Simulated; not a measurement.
**CaF4: optical response**

The task, for CaF4: compute its response, get the dielectric function and estimate band transport.

Program: an electronic-structure code. Level of theory: DFT PBE+D3(BJ), scalar-relativistic, plane waves, PAW. These are calculated values, not measurements.

6 further runs of the same task are left out: 1 that didn't finish, 5 set aside as unsound or not needed.

## (1) The structure to begin with

Symmetry: Im-3m, No. 229, cubic system. The conventional cell has a = 5.364 Å, b = 5.364 Å, c = 5.364 Å, α = 90.00°, β = 90.00°, γ = 90.00°. Ca (site symmetry m-3m) has 8 F at 2.32 Å as nearest neighbours. Around F (site symmetry -3m) lie 2 Ca at 2.32 Å.

Coordinates:

```cif
data_structure
_symmetry_space_group_name_H-M 'P 1'
_symmetry_Int_Tables_number 1
_cell_length_a 4.6458
_cell_length_b 4.6458
_cell_length_c 4.6458
_cell_angle_alpha 109.471
_cell_angle_beta 109.471
_cell_angle_gamma 109.471
_cell_volume 77.19
loop_
_atom_site_label
_atom_site_type_symbol
_atom_site_fract_x
_atom_site_fract_y
_atom_site_fract_z
_atom_site_occupancy
Ca1 Ca 0.00000 0.00000 0.00000 1
F1 F 0.50000 0.50000 0.50000 1
F2 F 0.50000 0.00000 0.00000 1
F3 F 0.00000 0.00000 0.50000 1
F4 F 0.00000 0.50000 0.00000 1
```

The cell was made up by rule, so the compound may not exist in this form.

This cell was relaxed beforehand with the same method: volume 15.44 Å³/atom, gap on the mesh none (metal), site moments up to 0.5 μB.

The cell was built by a swap of Ge by Ca in GeF4; it need not be the stable form of this composition.

## (2) Dielectric function

The input, input.yaml:

```yaml
crystal:
  lattice:
    - [-2.6822375227, 2.6822375227, 2.6822375227]
    - [2.6822375227, -2.6822375227, 2.6822375227]
    - [2.6822375227, 2.6822375227, -2.6822375227]
  atoms:
    - { symbol: Ca, position: [0.0, 0.0, 0.0] }
    - { symbol: F, position: [0.4999992731, 0.4999992731, 0.4999992731], spin: 0.55 }
    - { symbol: F, position: [0.5000007269, 0.0, 0.0], spin: 0.55 }
    - { symbol: F, position: [0.0, 0.0, 0.5000007269], spin: 0.55 }
    - { symbol: F, position: [0.0, 0.5000007269, 0.0], spin: 0.55 }
basis:
  ecutwfc: 420
kpoints:
  mp_grid: { grid: [10, 10, 10] }
hamiltonian:
  xc: pbe
  dispersion: d3bj
scf:
  occupations: { method: gaussian, width: 0.2 }
  n_extra_bands: 20
output:
  eigenvalues: true
  populations: true
  optics: { e_range: [0, 14], sigma: 0.1, nscf_kmesh: { grid: [16, 16, 16] } }
magnetization:
  spin_polarized: true
checkpoint:
  read: start.run
  write: ck
  compress: false
  write_wavefunctions: false
  write_every: 100000
```

Run with:

```bash
dft run input.yaml --threads 2 --pin off --max-ram 7168MiB --backend cpu --events-out ev --progress --plain --runs-dir out
```

Standard output:

```text
Warning: the atoms were moved onto the symmetric positions of the space group found under crystal.symmetry.tolerance 1.0e-5 (fractional; no operation is sought that the atoms, as they stand in a round, miss by more than twice it, and no atom is moved by as much as it), and the run uses the moved positions. Before a round's move an operation carried an atom to 6.75e-6 Å from where it should land, the largest such distance. Atom 1 (counting from 0) moved farthest, by 3.38e-6 Å; the longest move in fractions of the cell, of whichever atom, is 0.12 of the tolerance, in 1 round. To run the atoms as typed, lower crystal.symmetry.tolerance until the operations that they miss are no longer found, or set crystal.symmetry.detect: false (a key that needs symmetry detection or time reversal refuses this as the deck is read). The positions used, in the order of the run's atom list: position: [0.0, 0.0, 0.0]; position: [0.5, 0.5, 0.5]; position: [0.5, 0.0, 0.0]; position: [0.0, 0.0, 0.5]; position: [0.0, 0.5, 0.0];
Warning: checkpoint.read: basis.xc_grid differs: saved 2, current 1 (points along each axis for each point of the dense box; where the key is left out runs that use forces, runs that use the stress, dielectric runs by a finite field, finite-displacement phonons, runs of phonons.displacement_patterns under a GGA or a meta-GGA, phonons by method: dfpt, dielectric runs by the response, runs on support functions, runs on PAW files under a meta-GGA or a hybrid on one, runs at kind: all_electron or under a hybrid on a GGA, runs under a text's formulas of a gradient, and runs on PAW files that evaluate rPW86 or Becke's exchange or LYP's correlation can take a finer level, which can go by the root key accuracy; a number is taken as typed: the saved number, typed, holds this deck to the state's level, where the deck is accepted there); the SCF iterates at this deck's level from the saved density; a trajectory continued from that state goes on on another energy surface; basis.xc_grid: 2, typed and accepted, keeps it on the saved one
Warning: RAYON_NUM_THREADS=2 ignored (pool sized by the plan → 2); use --threads N
scf.n_extra_bands = 20 over 19 filled bands (N_el = 38.0): the run solves 39 bands
Engine: dft, aarch64-unknown-linux-gnu
Pseudopotentials: kind: paw
Pseudopotential: Ca, paw, valence charge 10, recommended cutoff 420 eV (normal), Ca.paw
Pseudopotential: F, paw, valence charge 7, recommended cutoff 420 eV (normal), F.paw
Functional definition: PBE
  parameter kappa = 0.804
  parameter beta = 0.06672455060314922
  exchange = pbe_x(kappa = kappa, mu = beta*pi^2/3)
  correlation = pbe_c(beta = beta)
Crystal: 5 atoms, lattice volume = 77.188 Å³
Basis set: ecut = 420 eV, 1505 PW (Γ)
Bands: 39, of which v1, the nominal top of the filled ones, is band 19 counted from 1 (18 counted from 0)
Symmetry: 48 space group operations
Space group: Im-3m (ITA 229), of the structure as read, at distance tolerance 4.3e-5 Å
Magnetic group: BNS 229.140 (UNI 1642), of the structure as read, at distance tolerance 4.3e-5 Å
k-points: 47 of 1000
Non-local potential: Ca, projectors of the file, l = 0: 3, l = 1: 2, l = 2: 2
Non-local potential: F, projectors of the file, l = 0: 2, l = 1: 2, l = 2: 1
PAW form: soft (Blöchl's): semilocal exchange-correlation on the pseudo side does not see the compensation charge
PAW one-centre angular grid: Ca, 110 points (default); XC on 64 Gauss nodes
PAW one-centre angular grid: F, 110 points (default); XC on 64 Gauss nodes
Initial density: read from a saved state, or passed on in memory by an earlier SCF of this step, an earlier step, the calling program or the single point that the run made first
Starting moments: Σ|m| = 2.2 μB on 4 of 5 sites; this step starts from the density that it was given
Initial wavefunctions: pseudopotential atomic-orbital guess
Functional: x = pbe(κ = 0.804, μ = 0.2195149727645171), c = pbe(β = 0.06672455060314922)
iter 1 solved again at ethr=4.36e-6 eV; its pass at ethr=3.10e-3 eV (dr2=1.66e-3 eV) is discarded
SCF iter   1: F=—  HF=-5050.061055 eV  |F-HF|=—  |Δ(HF+E_count)|=         —  Δρ=2.57e-6 (↑2.57e-6 ↓2.32e-6)  dr2=1.62e-8  dr2_m=3.94e-10  M=2.000 μB ∫|m|=2.079 μB  β_m=0.30  ethr=4.36e-6  ⟨swp⟩=2.7  Hψ=27316  notcnv=0
eigensolver tolerance schedule: the retry pair's looser diagonalisation over-reported the residual by 102237.95 of it (diagonalisation noise at an unbounded share of the residual, at the tolerance the schedule requests for it); recorded, not acted on — ethr = c·dr2/N_el stays at c = 1.0e-1
preconditioner: auto → none  [metal: Δε(μ)=0.005 eV  Ē_g=24.020 eV  σ=0.200 eV  W_gap=0.01  n_scr=18 (ndim 8)  ℏωp=25.4 eV  f_vac=0.205  D(μ)=5.51/eV (n_scr^D=54)]
SCF iter   2: F=—  HF=-5050.061055 eV  |F-HF|=—  |Δ(HF+E_count)|=   4.60e-7  Δρ=1.55e-6 (↑1.55e-6 ↓1.48e-6)  dr2=6.47e-9  dr2_m=1.87e-10  M=2.000 μB ∫|m|=2.079 μB  β_m=0.53  ethr=4.27e-11  ⟨swp⟩=3.1  Hψ=6990  notcnv=0
SCF iter   3: F=—  HF=-5050.061055 eV  |F-HF|=—  |Δ(HF+E_count)|=   6.60e-8  Δρ=6.15e-7 (↑5.39e-7 ↓6.15e-7)  dr2=6.99e-10  dr2_m=8.59e-12  M=2.000 μB ∫|m|=2.079 μB  β_m=0.58  ethr=1.70e-11  ⟨swp⟩=2.1  Hψ=4944  notcnv=0
SCF iter   4: F=—  HF=-5050.061055 eV  |F-HF|=—  |Δ(HF+E_count)|=   3.17e-9  Δρ=2.75e-7 (↑2.75e-7 ↓2.59e-7)  dr2=1.29e-10  dr2_m=1.48e-12  M=2.000 μB ∫|m|=2.079 μB  β_m=0.54  ethr=1.84e-12  ⟨swp⟩=2.3  Hψ=5169  notcnv=0
SCF iter   5: F=-5050.061055 eV  HF=-5050.061055 eV  |F-HF|=3.64e-12  |Δ(HF+E_count)|=  4.27e-10  Δρ=7.86e-8 (↑6.43e-8 ↓7.86e-8)  dr2=9.96e-12  dr2_m=3.46e-13  M=2.000 μB ∫|m|=2.079 μB  ethr=1.00e-12  ⟨swp⟩=3.9  Hψ=12089  notcnv=0
SCF 1 converged in 5 iterations: F = -5050.061055 eV  dr2 = 9.96e-12
NSCF: frozen V_eff on 145 k-points
Optics k sum: 0 of 145 k-points
[...]
SCF converged after 5 iterations
Magnetization: 2.0000 μB (20.0000 up, 18.0000 down)
Absolute magnetization: 2.0792 μB (∫|ρ↑−ρ↓|, with the PAW one-centre terms)
Spin contamination: 0.0045 ħ² per cell (⟨S²⟩ above its minimum at these occupations)
Per-site moments (μB) at R_I (Å): [(-0.00943748250084855, 0.9581904063773413), (0.49880062590068536, 0.9581904063773413), (0.49880062590068475, 0.9581904063773413), (0.49880062590068497, 0.9581904063773413), (0.49880062590068514, 0.9581904063773413)]
Free energy (F): -5050.061055 eV
Harris-Foulkes:  -5050.061055 eV  (|F-HF|=3.64e-12)
Internal energy: -5049.950900 eV  (E = F + TS)
E sigma→0 (E₀):  -5050.005978 eV
Entropy (-TS):   -0.110155 eV (-22.031 meV/atom)
Fermi energy:    -0.558916 eV
--- Per-component energies (eV) ---
  E_band       = -383.740303
  E_kinetic    = 1092.114372
  E_local      = -3281.279950  (includes V_loc(G=0)·N_el)
  E_nonlocal   = 359.139562
  E_hartree    = 1173.085195
  E_xc         = -452.498886
  E_vxc        = -574.794731  (∫ρ·V_xc dr)
  E_paw        = -1657.560251  (= ΣΔE_a)
  E_vpaw       = -325.097944  (= ΣTr[D̂ρ^β])
  E_aug_tail   = 0.008057  (compensation charges beyond the density's cutoff)
  E_ewald      = -2282.541691
  E_disp       = -0.417308  (pairwise vdW)
  E_smearing   = -0.110155  (= −TS)
  E_closure    = 0.000000  (closes the sum)
  Σ components = -5050.061055   (vs F -5050.061055, Δ=0.00e0)
--- Band table (eV; the first three rows and the last of 94) ---
  k-point 0 ↑: bands = ["-36.3092", "-21.2957", "-20.7931", "-20.7931", "-20.7931", "-17.4122", "-17.4122", "-17.4122", "-2.9521", "-2.9521", "-2.9521", "-2.7047", "-2.7047", "-2.7047", "-1.4947", "-1.4947", "-1.4947", "-1.3724", "-1.1684", "-1.1684", "7.9085", "8.4010", "8.4010", "9.6464", "9.6464", "9.6464", "15.0397", "15.0397", "16.6495", "18.2172", "18.2172", "18.2172", "18.3987", "18.3987", "18.3987", "22.0212", "22.0212", "22.0212", "23.2259"]
  k-point 1 ↑: bands = ["-36.3086", "-21.2969", "-20.8209", "-20.8076", "-20.7942", "-17.4119", "-17.3856", "-17.3636", "-2.9542", "-2.9405", "-2.9080", "-2.7410", "-2.6948", "-2.6924", "-1.5747", "-1.5335", "-1.4988", "-1.4242", "-1.2111", "-1.1861", "8.0652", "8.4556", "8.4716", "9.6635", "9.7052", "9.7722", "14.8617", "14.8926", "16.4467", "18.0785", "18.2048", "18.2612", "18.2893", "18.6451", "18.6793", "22.1681", "22.2715", "22.2791", "22.9576"]
  k-point 2 ↑: bands = ["-36.3071", "-21.3013", "-20.8895", "-20.8445", "-20.7971", "-17.4110", "-17.3165", "-17.2391", "-2.9807", "-2.9157", "-2.8101", "-2.7797", "-2.6573", "-2.6549", "-1.7852", "-1.6444", "-1.6073", "-1.4672", "-1.3349", "-1.2272", "8.4929", "8.6060", "8.6649", "9.7084", "9.8641", "10.1080", "14.3828", "14.4561", "16.1606", "17.7538", "17.7555", "18.4364", "18.4688", "19.2763", "19.3276", "22.3582", "22.5229", "22.6388", "22.9024"]
  k-point 46 ↓: bands = ["-36.3097", "-20.5237", "-20.5237", "-20.5237", "-19.6133", "-16.8457", "-16.8457", "-16.8457", "-3.1681", "-2.7107", "-2.7107", "-2.4040", "-2.4040", "-2.4040", "-0.6724", "-0.6724", "-0.6724", "-0.2139", "-0.2139", "-0.2139", "9.4626", "9.4626", "11.2425", "11.2425", "11.2425", "14.1553", "14.1553", "14.1553", "14.2693", "14.2693", "14.4137", "17.9576", "17.9576", "17.9576", "22.9234", "23.2069", "23.2069", "23.2069", "25.7512"]
--- Löwdin populations: 5 sites ---
  site symbol       q [e]    m [muB]
     0     Ca      8.2415    -0.0083
     1      F      7.3994     0.5082
     2      F      7.3994     0.5082
     3      F      7.3994     0.5082
     4      F      7.3994     0.5082
  spilling = 0.004236 (of n_electrons = 38.000000)
```

Run time: 86 s. Hardware: 2 threads of Arm Neoverse V2, shared host; peak memory 2.2 GiB.

This is the independent-particle response: no local fields and no excitons. The Drude term is undamped. From optics.tsv, light polarised along x (all directions alike):

```tsv
E (eV)	n	κ	reflectivity	α (10⁵ cm⁻¹)
0.5	1.12	5.95	0.89	3.02
1.0	0.50	2.96	0.82	3.00
1.5	0.14	1.63	0.85	2.48
2.0	0.06	0.96	0.89	1.95
2.5	0.31	0.01	0.27	0.02
3.0	0.79	0.00	0.01	0.00
3.5	0.97	0.00	0.00	0.00
4.0	1.07	0.00	0.00	0.00
4.5	1.14	0.00	0.00	0.00
5.0	1.18	0.00	0.01	0.00
5.5	1.22	0.00	0.01	0.00
6.0	1.26	0.00	0.01	0.00
6.5	1.29	0.00	0.02	0.00
7.0	1.32	0.00	0.02	0.00
7.5	1.35	0.00	0.02	0.00
8.0	1.40	0.00	0.03	0.00
8.5	1.45	0.00	0.03	0.00
9.0	1.53	0.03	0.04	0.30
9.5	1.60	0.09	0.05	0.91
10.0	1.69	0.16	0.07	1.59
10.5	1.72	0.43	0.09	4.62
11.0	1.77	0.42	0.10	4.70
11.5	1.61	0.82	0.14	9.57
12.0	1.28	1.05	0.19	12.71
```

## (3) States by energy, for transport

input.yaml: that of step 2 with these lines changed.

```diff
@@ -20,3 +20,2 @@
   occupations: { method: gaussian, width: 0.2 }
-  n_extra_bands: 20
 output:
@@ -24,3 +23,3 @@
   populations: true
-  optics: { e_range: [0, 14], sigma: 0.1, nscf_kmesh: { grid: [16, 16, 16] } }
+  states_by_energy: {}
 magnetization:
```

Run with:

```bash
dft run input.yaml --threads 2 --pin off --max-ram 7168MiB --backend cpu --events-out ev --progress --plain --runs-dir out
```

Standard output:

```text
Warning: the atoms were moved onto the symmetric positions of the space group found under crystal.symmetry.tolerance 1.0e-5 (fractional; no operation is sought that the atoms, as they stand in a round, miss by more than twice it, and no atom is moved by as much as it), and the run uses the moved positions. Before a round's move an operation carried an atom to 6.75e-6 Å from where it should land, the largest such distance. Atom 1 (counting from 0) moved farthest, by 3.38e-6 Å; the longest move in fractions of the cell, of whichever atom, is 0.12 of the tolerance, in 1 round. To run the atoms as typed, lower crystal.symmetry.tolerance until the operations that they miss are no longer found, or set crystal.symmetry.detect: false (a key that needs symmetry detection or time reversal refuses this as the deck is read). The positions used, in the order of the run's atom list: position: [0.0, 0.0, 0.0]; position: [0.5, 0.5, 0.5]; position: [0.5, 0.0, 0.0]; position: [0.0, 0.0, 0.5]; position: [0.0, 0.5, 0.0];
Warning: checkpoint.read: basis.xc_grid differs: saved 2, current 1 (points along each axis for each point of the dense box; where the key is left out runs that use forces, runs that use the stress, dielectric runs by a finite field, finite-displacement phonons, runs of phonons.displacement_patterns under a GGA or a meta-GGA, phonons by method: dfpt, dielectric runs by the response, runs on support functions, runs on PAW files under a meta-GGA or a hybrid on one, runs at kind: all_electron or under a hybrid on a GGA, runs under a text's formulas of a gradient, and runs on PAW files that evaluate rPW86 or Becke's exchange or LYP's correlation can take a finer level, which can go by the root key accuracy; a number is taken as typed: the saved number, typed, holds this deck to the state's level, where the deck is accepted there); the SCF iterates at this deck's level from the saved density; a trajectory continued from that state goes on on another energy surface; basis.xc_grid: 2, typed and accepted, keeps it on the saved one
Warning: RAYON_NUM_THREADS=2 ignored (pool sized by the plan → 2); use --threads N
[... 9 set-up lines as earlier in the session ...]
Crystal: 5 atoms, lattice volume = 77.188 Å³
Basis set: ecut = 420 eV, 1505 PW (Γ)
Bands: 26, of which v1, the nominal top of the filled ones, is band 19 counted from 1 (18 counted from 0)
[... 2 set-up lines as earlier in the session ...]
Magnetic group: BNS 229.140 (UNI 1642), of the structure as read, at distance tolerance 4.3e-5 Å
k-points: 47 of 1000
[... 6 set-up lines as earlier in the session ...]
Starting moments: Σ|m| = 2.2 μB on 4 of 5 sites; this step starts from the density that it was given
[... 2 set-up lines as earlier in the session ...]
iter 1 solved again at ethr=9.30e-8 eV; its pass at ethr=3.10e-3 eV (dr2=3.53e-5 eV) is discarded
SCF iter   1: F=—  HF=-5050.061055 eV  |F-HF|=—  |Δ(HF+E_count)|=         —  Δρ=2.70e-6 (↑2.70e-6 ↓2.31e-6)  dr2=1.82e-8  dr2_m=3.82e-10  M=2.000 μB ∫|m|=2.079 μB  β_m=0.30  ethr=9.30e-8  ⟨swp⟩=3.2  Hψ=20251  notcnv=0
preconditioner: auto → none  [metal: Δε(μ)=0.005 eV  Ē_g=17.152 eV  σ=0.200 eV  W_gap=0.01  n_scr=18 (ndim 8)  ℏωp=25.4 eV  f_vac=0.205  D(μ)=5.51/eV (n_scr^D=54)]
SCF iter   2: F=-5050.061055 eV  HF=-5050.061055 eV  |F-HF|=6.63e-8  |Δ(HF+E_count)|=   4.53e-8  Δρ=1.52e-6 (↑1.49e-6 ↓1.52e-6)  dr2=5.94e-9  dr2_m=1.87e-10  M=2.000 μB ∫|m|=2.079 μB  ethr=4.78e-11  ⟨swp⟩=4.1  Hψ=6727  notcnv=0
SCF 1 converged in 2 iterations: F = -5050.061055 eV  dr2 = 5.94e-9
NSCF: frozen V_eff on 8 k-points
SCF converged after 2 iterations
Magnetization: 2.0000 μB (20.0000 up, 18.0000 down)
Absolute magnetization: 2.0792 μB (∫|ρ↑−ρ↓|, with the PAW one-centre terms)
Spin contamination: 0.0045 ħ² per cell (⟨S²⟩ above its minimum at these occupations)
Per-site moments (μB) at R_I (Å): [(-0.009437562998834772, 0.9581904063773413), (0.4988003891799939, 0.9581904063773413), (0.49880038917999425, 0.9581904063773413), (0.4988003891799946, 0.9581904063773413), (0.49880038917999436, 0.9581904063773413)]
Free energy (F): -5050.061055 eV
Harris-Foulkes:  -5050.061055 eV  (|F-HF|=6.63e-8)
Internal energy: -5049.950900 eV  (E = F + TS)
E sigma→0 (E₀):  -5050.005978 eV
Entropy (-TS):   -0.110155 eV (-22.031 meV/atom)
Fermi energy:    -0.558871 eV
--- Per-component energies (eV) ---
  E_band       = -383.738585
  E_kinetic    = 1092.114065
  E_local      = -3281.278851  (includes V_loc(G=0)·N_el)
  E_nonlocal   = 359.139334
  E_hartree    = 1173.084463
  E_xc         = -452.498866
  E_vxc        = -574.794707  (∫ρ·V_xc dr)
  E_paw        = -1657.560103  (= ΣΔE_a)
  E_vpaw       = -325.097793  (= ΣTr[D̂ρ^β])
  E_aug_tail   = 0.008057  (compensation charges beyond the density's cutoff)
  E_ewald      = -2282.541691
  E_disp       = -0.417308  (pairwise vdW)
  E_smearing   = -0.110155  (= −TS)
  E_closure    = -0.000000  (closes the sum)
  Σ components = -5050.061055   (vs F -5050.061055, Δ=0.00e0)
--- Band table (eV; the first three rows and the last of 94) ---
  k-point 0 ↑: bands = ["-36.3091", "-21.2956", "-20.7931", "-20.7931", "-20.7931", "-17.4122", "-17.4122", "-17.4122", "-2.9520", "-2.9520", "-2.9520", "-2.7047", "-2.7047", "-2.7047", "-1.4947", "-1.4947", "-1.4947", "-1.3724", "-1.1683", "-1.1683", "7.9086", "8.4011", "8.4011", "9.6464", "9.6464", "9.6464"]
  k-point 1 ↑: bands = ["-36.3085", "-21.2969", "-20.8209", "-20.8075", "-20.7942", "-17.4118", "-17.3855", "-17.3636", "-2.9541", "-2.9405", "-2.9079", "-2.7410", "-2.6947", "-2.6924", "-1.5747", "-1.5334", "-1.4988", "-1.4241", "-1.2111", "-1.1860", "8.0654", "8.4557", "8.4717", "9.6635", "9.7052", "9.7723"]
  k-point 2 ↑: bands = ["-36.3070", "-21.3012", "-20.8895", "-20.8445", "-20.7971", "-17.4109", "-17.3164", "-17.2391", "-2.9806", "-2.9157", "-2.8101", "-2.7797", "-2.6573", "-2.6548", "-1.7851", "-1.6444", "-1.6073", "-1.4671", "-1.3349", "-1.2272", "8.4931", "8.6061", "8.6649", "9.7085", "9.8641", "10.1080"]
  k-point 46 ↓: bands = ["-36.3096", "-20.5236", "-20.5236", "-20.5236", "-19.6133", "-16.8457", "-16.8457", "-16.8457", "-3.1681", "-2.7107", "-2.7107", "-2.4039", "-2.4039", "-2.4039", "-0.6724", "-0.6724", "-0.6724", "-0.2138", "-0.2138", "-0.2138", "9.4627", "9.4627", "11.2425", "11.2425", "11.2425", "14.1553"]
--- Löwdin populations: 5 sites ---
  site symbol       q [e]    m [muB]
     0     Ca      8.2415    -0.0083
     1      F      7.3994     0.5082
     2      F      7.3994     0.5082
     3      F      7.3994     0.5082
     4      F      7.3994     0.5082
  spilling = 0.004236 (of n_electrons = 38.000000)
```

Run time: 5.9 min. Hardware: 2 threads of Arm Neoverse V2, shared host; peak memory 1.2 GiB.

The run writes states_by_energy.tsv. A short post-processing fills those states by a Fermi function and sums the velocity products: constant relaxation time τ, rigid bands.

```tsv
T (K)	S xx, yy, zz (μV/K)	σ/τ xx, yy, zz (10²⁰/(Ω·m·s))	plasma energy (eV)
300	21.7, 21.7, 21.7	1.3, 1.3, 1.3	2.48, 2.48, 2.48
600	36.1, 36.1, 36.1	1.2, 1.2, 1.2	2.47, 2.47, 2.47
900	47.8, 47.8, 47.8	1.2, 1.2, 1.2	2.45, 2.45, 2.45
```

## (4) Results

| quantity | value |
| --- | --- |
| highest peak of ε₂ (x) above 0.3 eV | 21.9 at 0.4 eV |
| reflectivity at 2.2 eV (x) | 0.92 |
| plasma energy from the transport run at 300 K | 2.48 eV |
| states at the chemical potential | 6.23 per eV per cell |

What this shows: ε₁ along x is negative up to 2.5 eV, where the metal reflects strongly; free carriers and interband transitions both shape it. The conductivity over τ is alike along the three axes. κe/(σT) is 2.39×10⁻⁸ W·Ω/K², against 2.44 for the Wiedemann–Franz law. For a metal these values are sensitive to the k mesh.
